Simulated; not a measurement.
# SbAs: the cost of one run

Method: DFT PBE, scalar-relativistic, plane waves, PAW.

## Step 1: The starting structure

Symmetry: Fm-3m, No. 225, cubic system. Conventional cell: a = 5.823 Å, b = 5.823 Å, c = 5.823 Å, α = 90.00°, β = 90.00°, γ = 90.00°. Ge (site symmetry m-3m) is surrounded by 6 Sb at 2.91 Å. Sb (site symmetry m-3m) is surrounded by 6 Ge at 2.91 Å.

Structure file:

```
Ge Sb
1.0
     0.00000    2.91167    2.91167
     2.91167    0.00000    2.91167
     2.91167    2.91167    0.00000
Ge Sb
1 1
Direct
  0.00000 0.00000 0.00000
  0.50000 0.50000 0.50000
```

It goes back to an entry of the Materials Project.

This cell was relaxed beforehand with the same method: volume 24.68 Å³/atom, gap on the mesh none (metal).

## Step 2: Swap Ge → As

The start of SbAs: fractional positions of relaxed GeSb, cell scaled by 0.997 to suit the new radii.

## Step 3: Probe: one point at the start (SbAs)

Contents of input.yaml:

```yaml
crystal:
  lattice:
    - [0.0, 2.9041302743, 2.9041302743]
    - [2.9041302743, 0.0, 2.9041302743]
    - [2.9041302743, 2.9041302743, 0.0]
  atoms:
    - { symbol: As, position: [0.0, 0.0, 0.0] }
    - { symbol: Sb, position: [0.5, 0.5, 0.5] }
basis:
  ecutwfc: 420
kpoints:
  mp_grid: { grid: [6, 6, 6] }
hamiltonian:
  xc: pbe
scf:
  occupations: { method: gaussian, width: 0.1 }
output:
  forces: true
  stress: true
  eigenvalues: true
```

What time and memory should one allow on 1 thread of an x86-64 CPU, shared host?

About 1.3 s, with a peak of 0.42 GiB.
